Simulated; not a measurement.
**InH3+ (doublet): inputs that go wrong at scale of all distances = 1.000**

2 inputs are run for InH3+ (doublet) as typed; the log has to tell whether the result can be used and what must change.

Computed with an electronic-structure code, Gaussian basis. Level: the settings change from run to run.

27 further runs of the same task are left out: 9 for a known fault of the program, 14 that didn't finish, 4 set aside as unsound or not needed.

## (1) The system

The geometry derives from a PBE0/def2-TZVP stationary point (not a proven minimum). All distances are scaled together. No spin-orbit coupling is included. Elements past krypton take def2 core potentials.

4 atoms, charge 1, spin multiplicity 2.

Atoms are counted from 1 here; the program's logs count them from 0.

Bond lengths: In1–H3 1.669 Å, In1–H4 1.668 Å. Angles: H3–In1–H4 174.7°.

## (2) Try 1

The input, in.yaml:

```yaml
crystal:
  periodic: [false, false, false]
  atoms:
    - {symbol: In, position_ang: [0.000000, -0.018790, 0.000553]}
    - {symbol: H, position_ang: [0.000000, 2.333049, -0.068435]}
    - {symbol: H, position_ang: [0.000000, -0.144290, -1.663229]}
    - {symbol: H, position_ang: [0.000000, -0.048336, 1.668675]}
basis:
  gaussian: {orbitals: def2-SVP}
total_charge: 1
magnetization: {spin_polarized: false, initial_magnetization: 1}
hamiltonian: {xc: r2scan}
correlation: {method: fic_mrcisd_q, electrons: outside_noble_gas, active_space: {window: {electrons: 3, orbitals: 3}}}
accuracy: high
```

Launch:

```sh
$ dft run in.yaml --threads 1 --pin off --events-out ev --progress --plain --max-ram 2393MiB
```

The program printed:

```text
Error: invalid value for `correlation.active_space`: it starts from restricted Hartree–Fock orbitals; set hamiltonian.xc: hf without magnetization.spin_polarized
```

Wall time 0.07 s (1 thread of Intel Xeon at 2.50GHz, shared host).

Diagnosis: The run was refused. An active space is asked on a functional's orbitals. Cure: start from Hartree-Fock.

## (3) Try 2

The input, in.yaml:

```yaml
crystal:
  periodic: [false, false, false]
  atoms:
    - {symbol: In, position_ang: [0.000000, -0.018790, 0.000553]}
    - {symbol: H, position_ang: [0.000000, 2.333049, -0.068435]}
    - {symbol: H, position_ang: [0.000000, -0.144290, -1.663229]}
    - {symbol: H, position_ang: [0.000000, -0.048336, 1.668675]}
basis:
  gaussian: {orbitals: def2-SVP}
total_charge: 1
magnetization: {spin_polarized: false, initial_magnetization: 1}
correlation: {method: sc_nevpt2, electrons: outside_noble_gas, active_space: {window: {electrons: 3, orbitals: 3}, places: [1, 2]}}
scf: {lower_state_search: off}
```

Same command.

The program printed:

```text
Error: invalid value for `correlation.active_space`: name one of window, places and ras
```

It took 0.03 s on 1 thread of Intel Xeon at 2.50GHz, shared host.

**Diagnosis.** The run was refused. The active space is defined twice. To mend it, keep one definition.

## (4) How the runs ended

| try | level | ended | cause | time |
| --- | --- | --- | --- | --- |
| 1 | MRCISD+Q(3,3)/def2-SVP | refused | an active space is asked on a functional's orbitals | 0.07 s |
| 2 | NEVPT2(3,3)/def2-SVP | refused | the active space is defined twice | 0.03 s |

2 refused.
